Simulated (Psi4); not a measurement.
# SeF (Selenium monofluoride): UMP2/def2-SVP (Cholesky decomposition, density fitting for correlation, cholesky tolerance 1e-05, sweep point 7), part 2 of 2

Psi4 1.11. Earlier steps stand in the parts before.

## 3. The singlet anion, same level

Input file calc.dat:

```
memory 1.6 GB

molecule {
  -1 1
  F      0.000000     0.000000     0.035070
  Se     0.000000     0.000000     1.772540
  symmetry c1
}

set globals {
  basis              def2-SVP
  puream             true
  scf_type           cd
  num_frozen_docc    10
  cholesky_tolerance 1e-05
}

e, wfn = energy('mp2', return_wfn=True)
print_variables()
```

Started as:

```bash
$ psi4 -i calc.dat -o calc.out -n 1
```

calc.out:

```text
Psi4 1.11 release

   => Loading Basis Set <=

    Name: DEF2-SVP
    Role: ORBITAL
    Keyword: BASIS

         ---------------------------------------------------------
                                   SCF
                              RHF Reference
                        1 Threads,   1525 MiB Core
         ---------------------------------------------------------

  ==> Geometry <==

    Molecular point group: c1
    Full point group: C_inf_v

    Geometry (in Angstrom), charge = -1, multiplicity = 1:

       Center              X                  Y                   Z               Mass
    ------------   -----------------  -----------------  -----------------  -----------------
         F            0.000000000000     0.000000000000    -1.403757412586    18.998403162730
         SE           0.000000000000     0.000000000000     0.333712587414    79.916521800000

  Running in c1 symmetry.

  Rotational constants: A = ************  B =      0.36381  C =      0.36381 [cm^-1]
  Rotational constants: A = ************  B =  10906.63358  C =  10906.63358 [MHz]
  Nuclear repulsion =   93.197710731707588

  Charge       = -1
  Multiplicity = 1
  Electrons    = 44
  Nalpha       = 22
  Nbeta        = 22

  ==> Algorithm <==

  SCF Algorithm Type is CD.
  DIIS enabled.
  MOM disabled.
  Fractional occupation disabled.
  Guess Type is SAD.
  Energy threshold   = 1.00e-08
  Density threshold  = 1.00e-08
  Integral threshold = 1.00e-12

  ==> Primary Basis <==

  Basis Set: DEF2-SVP
    Blend: DEF2-SVP
    Number of shells: 18
    Number of basis functions: 46
    Number of Cartesian functions: 50
    Spherical Harmonics?: true
    Max angular momentum: 2

  ==> Integral Setup <==

  ==> CDJK: Cholesky-decomposed J/K Matrices <==

    J tasked:                     Yes
    K tasked:                     Yes
    wK tasked:                     No
    Integrals threads:              1
    Memory [MiB]:                1144
    Algorithm:                   Core
    Integral Cache:              NONE
    Schwarz Cutoff:             1E-12
    Cholesky tolerance:      1.00E-05
    No. Cholesky vectors:         272

  Minimum eigenvalue in the overlap matrix is 4.7448471065E-02.
  Reciprocal condition number of the overlap matrix is 1.6560382666E-02.
    Using symmetric orthogonalization.

  ==> Pre-Iterations <==

  SCF Guess: Superposition of Atomic Densities via on-the-fly atomic UHF (no occupation information).

   -------------------------
    Irrep   Nso     Nmo
   -------------------------
     A         46      46
   -------------------------
    Total      46      46
   -------------------------

  ==> Iterations <==

                        Total Energy        Delta E     RMS |[F,P]|

   @RHF iter SAD: -2495.38828989925196   -2.49539e+03   0.00000e+00
   @RHF iter   1: -2498.39865775892667   -3.01037e+00   3.37489e-02 ADIIS/DIIS
   @RHF iter   2: -2498.77020641025547   -3.71549e-01   1.97771e-02 ADIIS/DIIS
   @RHF iter   3: -2498.88538739381102   -1.15181e-01   1.73904e-03 ADIIS/DIIS
   @RHF iter   4: -2498.88659580064905   -1.20841e-03   3.14664e-04 ADIIS/DIIS
   @RHF iter   5: -2498.88668583952949   -9.00389e-05   7.94095e-05 DIIS
   @RHF iter   6: -2498.88670191440178   -1.60749e-05   2.76532e-05 DIIS
   @RHF iter   7: -2498.88670377538756   -1.86099e-06   3.66025e-06 DIIS
   @RHF iter   8: -2498.88670380189933   -2.65118e-08   7.62009e-07 DIIS
   @RHF iter   9: -2498.88670380289796   -9.98625e-10   1.23189e-07 DIIS
   @RHF iter  10: -2498.88670380292388   -2.59206e-11   1.96265e-08 DIIS
   @RHF iter  11: -2498.88670380292479   -9.09495e-13   1.92342e-09 DIIS
  Energy and wave function converged.

  ==> Post-Iterations <==

    Orbital Energies [Eh]
    ---------------------

    Doubly Occupied:

       1A   -460.510046     2A    -60.336228     3A    -53.954211
       4A    -53.951390     5A    -53.951390     6A    -25.997408
       7A     -8.616884     8A     -6.360332     9A     -6.345830
      10A     -6.345830    11A     -2.351217    12A     -2.343466
      13A     -2.343466    14A     -2.326870    15A     -2.326865
      16A     -1.272251    17A     -0.585068    18A     -0.391286
      19A     -0.391286    20A     -0.336009    21A     -0.062293
      22A     -0.062293

    Virtual:

      23A      0.381346    24A      0.652069    25A      0.958544
      26A      0.958550    27A      0.964734    28A      0.964734
      29A      0.975118    30A      1.010581    31A      1.010581
      32A      1.193805    33A      1.758672    34A      1.805843
      35A      1.805843    36A      2.269208    37A      3.656676
      38A      3.656676    39A      3.709564    40A      3.709565
      41A      3.827258    42A      3.827259    43A      3.852891
      44A      3.956043    45A      3.956044    46A      4.053737

    Final Occupation by Irrep:
              A
    DOCC [    22 ]
    NA   [    22 ]
    NB   [    22 ]

  @RHF Final Energy: -2498.88670380292479

   => Energetics <=

    Nuclear Repulsion Energy =             93.1977107317075877
    One-Electron Energy =               -3681.8449929996295396
    Two-Electron Energy =                1089.7605784649970246
    Total Energy =                      -2498.8867038029247851

Computation Completed

Properties will be evaluated at   0.000000,   0.000000,   0.000000 [a0]

Properties computed using the SCF density matrix

 Multipole Moments:

 ------------------------------------------------------------------------------------
     Multipole            Electronic (a.u.)      Nuclear  (a.u.)        Total (a.u.)
 ------------------------------------------------------------------------------------

 L = 1.  Multiply by 2.5417464519 to convert [e a0] to [Debye]
 Dipole X            :          0.0000000            0.0000000            0.0000000
 Dipole Y            :          0.0000000            0.0000000            0.0000000
 Dipole Z            :          2.8586423           -2.4331901            0.4254522
 Magnitude           :                                                    0.4254522

 ------------------------------------------------------------------------------------

	total time  =          2 seconds =       0.03 minutes

  //>>>>>>>>>>>>>>>>>>>>>>>>>>>>>>>>>>>//
  //               DFMP2               //
  //<<<<<<<<<<<<<<<<<<<<<<<<<<<<<<<<<<<//

   => Loading Basis Set <=

    Name: (DEF2-SVP AUX)
    Role: RIFIT
    Keyword: DF_BASIS_MP2

	 --------------------------------------------------------
	                          DF-MP2
	      2nd-Order Density-Fitted Moller-Plesset Theory
	              RMP2 Wavefunction,   1 Threads

	 --------------------------------------------------------

   => Auxiliary Basis Set <=

  Basis Set: (DEF2-SVP AUX)
    Blend: DEF2-SVP-RI
    Number of shells: 49
    Number of basis functions: 175
    Number of Cartesian functions: 219
    Spherical Harmonics?: true
    Max angular momentum: 4

	 --------------------------------------------------------
	                 NBF =    46, NAUX =   175
	 --------------------------------------------------------
	   CLASS    FOCC     OCC    AOCC    AVIR     VIR    FVIR
	   PAIRS      10      22      12      24      24       0
	 --------------------------------------------------------

	-----------------------------------------------------------
	 ==================> DF-MP2 Energies <====================
	-----------------------------------------------------------
	 Reference Energy          =   -2498.8867038029247851 [Eh]
	 Singles Energy            =      -0.0000000000000000 [Eh]
	 Same-Spin Energy          =      -0.1214865711528070 [Eh]
	 Opposite-Spin Energy      =      -0.2886699371654415 [Eh]
	 Correlation Energy        =      -0.4101565083182485 [Eh]
	 Total Energy              =   -2499.2968603112431083 [Eh]
	-----------------------------------------------------------
	 ================> DF-SCS-MP2 Energies <==================
	-----------------------------------------------------------
	 SCS Same-Spin Scale       =       0.3333333333333333 [-]
	 SCS Opposite-Spin Scale   =       1.2000000000000000 [-]
	 SCS Same-Spin Energy      =      -0.0404955237176023 [Eh]
	 SCS Opposite-Spin Energy  =      -0.3464039245985298 [Eh]
	 SCS Correlation Energy    =      -0.3868994483161321 [Eh]
	 SCS Total Energy          =   -2499.2736032512407292 [Eh]
	-----------------------------------------------------------

	total time  =          1 seconds =       0.02 minutes

  Variable Map:
  ----------------------------------------------------------------------------
  "CURRENT CORRELATION ENERGY"           =>      -0.410156508318
  "CURRENT ENERGY"                       =>   -2499.296860311243
  "CURRENT REFERENCE ENERGY"             =>   -2498.886703802925
  "CUSTOM SCS-MP2 CORRELATION ENERGY"    =>      -0.386899448316
  "CUSTOM SCS-MP2 TOTAL ENERGY"          =>   -2499.273603251241
  "DD SOLVATION ENERGY"                  =>       0.000000000000
  "HF KINETIC ENERGY"                    =>    2498.988393353300
  "HF POTENTIAL ENERGY"                  =>   -4997.875097156225
  "HF TOTAL ENERGY"                      =>   -2498.886703802925
  "HF VIRIAL RATIO"                      =>       1.999959307714
  "MP2 CORRELATION ENERGY"               =>      -0.410156508318
  "MP2 DOUBLES ENERGY"                   =>      -0.410156508318
  "MP2 OPPOSITE-SPIN CORRELATION ENERGY" =>      -0.288669937165
  "MP2 SAME-SPIN CORRELATION ENERGY"     =>      -0.121486571153
  "MP2 SINGLES ENERGY"                   =>      -0.000000000000
  "MP2 TOTAL ENERGY"                     =>   -2499.296860311243
  "NUCLEAR REPULSION ENERGY"             =>      93.197710731708
  "ONE-ELECTRON ENERGY"                  =>   -3681.844992999630
  "PCM POLARIZATION ENERGY"              =>       0.000000000000
  "PE ENERGY"                            =>       0.000000000000
  "SCF ITERATION ENERGY"                 =>   -2498.886703802925
  "SCF ITERATIONS"                       =>      11.000000000000
  "SCF TOTAL ENERGY"                     =>   -2498.886703802925
  "SCS-MP2 CORRELATION ENERGY"           =>      -0.386899448316
  "SCS-MP2 TOTAL ENERGY"                 =>   -2499.273603251241
  "TWO-ELECTRON ENERGY"                  =>    1089.760578464997

  Array Variable Map:
  ----------------------------------------------------------------------------
  "CURRENT DIPOLE"                       =>       0.000000000271 ... 0.425452181816 1 by 3
  "SCF DIPOLE"                           =>       0.000000000271 ... 0.425452181816 1 by 3
  "SCF TOTAL ENERGIES"                   =>   -2495.388289899252 ... -2498.886703802925 1 by 12

    Psi4 run time: 0:00:03.51
```

It took 5.4 s on 1 thread of Intel Xeon at 2.70GHz, shared host; peak memory 0.21 GiB.

## 4. Results

What follows sums up all 2 parts.

At UMP2/def2-SVP (Cholesky decomposition, density fitting for correlation, cholesky tolerance 1e-05, sweep point 7), 10 core orbitals frozen:

| quantity | value |
| --- | --- |
| doublet SeF: total energy | -2499.24891 Eh |
| doublet SeF: HOMO energy (Hartree–Fock orbitals) (highest over α and β) | -9.85 eV |
| doublet SeF: LUMO energy (Hartree–Fock orbitals) (lowest over α and β) | -0.17 eV |
| doublet SeF: correlation energy (10 core orbitals frozen) | -395.6 mEh |
| doublet SeF: ⟨S²⟩ of the reference determinant | 0.759 |
| singlet anion: total energy | -2499.29686 Eh |
| singlet anion: HOMO energy (Hartree–Fock orbitals) | -1.70 eV |
| singlet anion: LUMO energy (Hartree–Fock orbitals) | 10.38 eV |
| singlet anion: HOMO–LUMO gap (to an unbound level, set by the basis) | 12.07 eV |
| singlet anion: correlation energy (10 core orbitals frozen) | -410.2 mEh |
| vertical electron affinity (to the singlet anion) | 1.305 eV |

What this shows: At fixed nuclei the extra electron is bound by 1.30 eV (30 kcal/mol). The basis has no diffuse functions, so the error can be as large as this value.
